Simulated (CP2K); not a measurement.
**BH2SF3 (SMILES F[B-](F)(F)[SH2+]): MNDO**

What is the vertical ionisation energy of BH2SF3 at MNDO? 

The results are computed with CP2K 2026.2.

3 further runs of the same task are left out: 2 that didn't finish, 1 set aside as unsound or not needed.

## Step 1: Starting point

BH2SF3: 7 atoms, total charge 0, spin state singlet. As SMILES, `F[B-](F)(F)[SH2+]`. The shape is that of a GFN2-xTB optimisation.

Bond lengths: F1–B2 1.319 Å, B2–F3 1.328 Å, B2–F4 1.320 Å, S5–H6 1.332 Å, S5–H7 1.333 Å. Angles: F1–B2–F3 117.4°, F1–B2–F4 118.6°, F3–B2–F4 117.3°, H6–S5–H7 92.5°.

## Step 2: The energy at MNDO

calc.inp reads:

```
&FORCE_EVAL
  METHOD QUICKSTEP
  &DFT
    &QS
      METHOD MNDO
      EPS_DEFAULT 1.0E-10
      &SE
        &COULOMB
          CUTOFF [angstrom] 50
          RC_RANGE [angstrom] 0
        &END COULOMB
        &EXCHANGE
          CUTOFF [angstrom] 50
          RC_RANGE [angstrom] 0
        &END EXCHANGE
      &END SE
    &END QS
    &POISSON
      PERIODIC NONE
      POISSON_SOLVER ANALYTIC
    &END POISSON
    ! self-consistent field
    &SCF
      SCF_GUESS ATOMIC
      EPS_SCF 1.0E-07
      MAX_SCF 30
      &OT
        MINIMIZER CG
        PRECONDITIONER FULL_ALL
      &END OT
      &OUTER_SCF
        EPS_SCF 1.0E-07
        MAX_SCF 10
      &END OUTER_SCF
    &END SCF
    ! extra output
    &PRINT
      &MOMENTS
        PERIODIC F
        REFERENCE COM
        MAX_MOMENT 1
      &END MOMENTS
      &MO_CUBES
        NLUMO 1
        NHOMO -1
        WRITE_CUBE F
      &END MO_CUBES
      &HIRSHFELD OFF
      &END HIRSHFELD
    &END PRINT
  &END DFT
  &SUBSYS
    ! box in angstrom
    &CELL
      ABC 12.2 12.9 12.8
      PERIODIC NONE
    &END CELL
    &COORD
      UNIT bohr
      F      0.9671996    -1.8896505     2.8422237
      B      0.4448226    -1.7721663     0.4070470
      F     -1.9439613    -2.1159830    -0.2796417
      F      2.2105071    -2.4299799    -1.2272637
      S      0.5281973     2.6913102    -0.1779555
      H     -1.7190083     3.0032850     0.9121897
      H     -0.4877572     2.5131846    -2.4765995
    &END COORD
    &TOPOLOGY
      &CENTER_COORDINATES
      &END CENTER_COORDINATES
    &END TOPOLOGY
  &END SUBSYS
&END FORCE_EVAL
&GLOBAL
  PROJECT calc
  RUN_TYPE ENERGY
  PRINT_LEVEL MEDIUM
&END GLOBAL
```

On the command line:

```sh
$ OMP_NUM_THREADS=1 cp2k.psmp -i calc.inp > calc.out 2>&1
```

The program printed:

```text
CP2K| version string:                                       CP2K version 2026.2
[...]
 GLOBAL| Method name                                                        CP2K
[...]
 GLOBAL| Run type                                                         ENERGY
[...]
                             - Atoms:                                          7
[...]
                             - Spherical basis functions:                     22
[...]
 Number of electrons:                                                         32
[...]
     1 OT CG       0.15E+00    0.0     0.35373736       -59.8349133931 -5.98E+01
[...]
     5 OT CG       0.43E+00    0.0     0.00000010       -65.0667081440 -1.88E-11
  *** SCF run converged in     5 steps ***
  Core-core repulsion energy [eV]:                           2454.44123254922351
  Core Hamiltonian energy [eV]:                             -2975.99899342285744
  Two-electron integral energy [eV]:                        -2497.99482143151909
  Electronic energy [eV]:                                   -4224.99640413861653
  Total energy [eV]:                                        -1770.55517158939324
  Atomic reference energy [eV]:                              1759.93227612510896
  Heat of formation [kcal/mol]:                              -244.96980837630443
[...]
 SE_DIPOLE| Moment [Debye]          1.29506993      -2.60026962       0.82406120
 SE_DIPOLE| Derivative [a.u.]       0.00000000       0.00000000       0.00000000
 *** WARNING in qs_scf_post_se.F:140 :: Printing of MO cube files not ***
 *** implemented for Semi-Empirical method.                           ***
 ENERGY| Total FORCE_EVAL ( QS ) energy [hartree]            -65.066708144018065
[...]
```

It took 0.82 s on 1 thread of Arm Neoverse N1, shared host; peak memory 0.14 GiB.

## Step 3: The doublet cation, same level

mol.inp reads:

```
&GLOBAL
    PROJECT_NAME mol
    RUN_TYPE ENERGY
    PRINT_LEVEL MEDIUM
&END GLOBAL

&FORCE_EVAL
    METHOD QUICKSTEP
    &DFT
        CHARGE 1
        MULTIPLICITY 2
        UNRESTRICTED_KOHN_SHAM T
        &QS
            METHOD MNDO
            EPS_DEFAULT 1.0E-10
            &SE
                &COULOMB
                    CUTOFF [angstrom] 50
                    RC_RANGE [angstrom] 0
                &END COULOMB
                &EXCHANGE
                    CUTOFF [angstrom] 50
                    RC_RANGE [angstrom] 0
                &END EXCHANGE
            &END SE
        &END QS
        &POISSON
            PERIODIC NONE
            POISSON_SOLVER ANALYTIC
        &END POISSON
        &SCF
            SCF_GUESS ATOMIC
            EPS_SCF 1.0E-07
            MAX_SCF 30
            &OT
                MINIMIZER DIIS
                PRECONDITIONER FULL_ALL
            &END OT
            &OUTER_SCF
                EPS_SCF 1.0E-07
                MAX_SCF 10
            &END OUTER_SCF
        &END SCF
        &PRINT
            &MOMENTS
                PERIODIC F
                REFERENCE COM
                MAX_MOMENT 1
            &END MOMENTS
            &MO_CUBES
                NLUMO 3
                NHOMO -1
                WRITE_CUBE F
            &END MO_CUBES
            &HIRSHFELD OFF
            &END HIRSHFELD
        &END PRINT
    &END DFT
    &SUBSYS
        &CELL
            ABC 12.2 12.9 12.8
            PERIODIC NONE
        &END CELL
        &COORD
            UNIT bohr
            F      0.9671996    -1.8896505     2.8422237
            B      0.4448226    -1.7721663     0.4070470
            F     -1.9439613    -2.1159830    -0.2796417
            F      2.2105071    -2.4299799    -1.2272637
            S      0.5281973     2.6913102    -0.1779555
            H     -1.7190083     3.0032850     0.9121897
            H     -0.4877572     2.5131846    -2.4765995
        &END COORD
        &TOPOLOGY
            &CENTER_COORDINATES
            &END CENTER_COORDINATES
        &END TOPOLOGY
    &END SUBSYS
&END FORCE_EVAL
```

On the command line:

```sh
$ OMP_NUM_THREADS=1 cp2k.psmp -i mol.inp -o mol.out
```

The program printed:

```text
CP2K| version string:                                       CP2K version 2026.2
[...]
 GLOBAL| Method name                                                        CP2K
[...]
 GLOBAL| Run type                                                         ENERGY
[...]
                             - Atoms:                                          7
[...]
                             - Spherical basis functions:                     22
[...]
 Number of electrons:                                                         16
[...]
     1 OT DIIS     0.15E+00    0.0     0.18821592       -59.4152787989 -5.94E+01
[...]
    13 OT DIIS     0.15E+00    0.0     0.00000008       -64.6536822285 -1.35E-11
  *** SCF run converged in    13 steps ***
  Core-core repulsion energy [eV]:                           2454.44123254922351
  Core Hamiltonian energy [eV]:                             -2915.16746489217303
  Two-electron integral energy [eV]:                        -2597.17986503067414
  Electronic energy [eV]:                                   -4213.75739740751033
  Total energy [eV]:                                        -1759.31616485828658
  Atomic reference energy [eV]:                              1759.93227612510896
  Heat of formation [kcal/mol]:                                14.20786446401209
[...]
 SE_DIPOLE| Moment [Debye]          1.41040423      -9.06191275       1.75886176
 SE_DIPOLE| Derivative [a.u.]       0.00000000       0.00000000       0.00000000
 *** WARNING in qs_scf_post_se.F:140 :: Printing of MO cube files not ***
 *** implemented for Semi-Empirical method.                           ***
 ENERGY| Total FORCE_EVAL ( QS ) energy [hartree]            -64.653682228454471
[...]
```

Wall time 1.2 s (1 thread of Arm Neoverse N1, shared host); peak memory 0.14 GiB.

## Step 4: Summary of results

Level: MNDO.

```
                                          quantity            value
                      singlet BH2SF3: total energy     -65.06671 Eh
                     singlet BH2SF3: dipole moment           3.02 D
                 singlet BH2SF3: heat of formation  -245.0 kcal/mol
                      doublet cation: total energy     -64.65368 Eh
                 doublet cation: heat of formation    14.2 kcal/mol
vertical ionisation energy (to the doublet cation)        11.239 eV
```

Removing an electron at fixed nuclei costs 11.24 eV (259 kcal/mol).
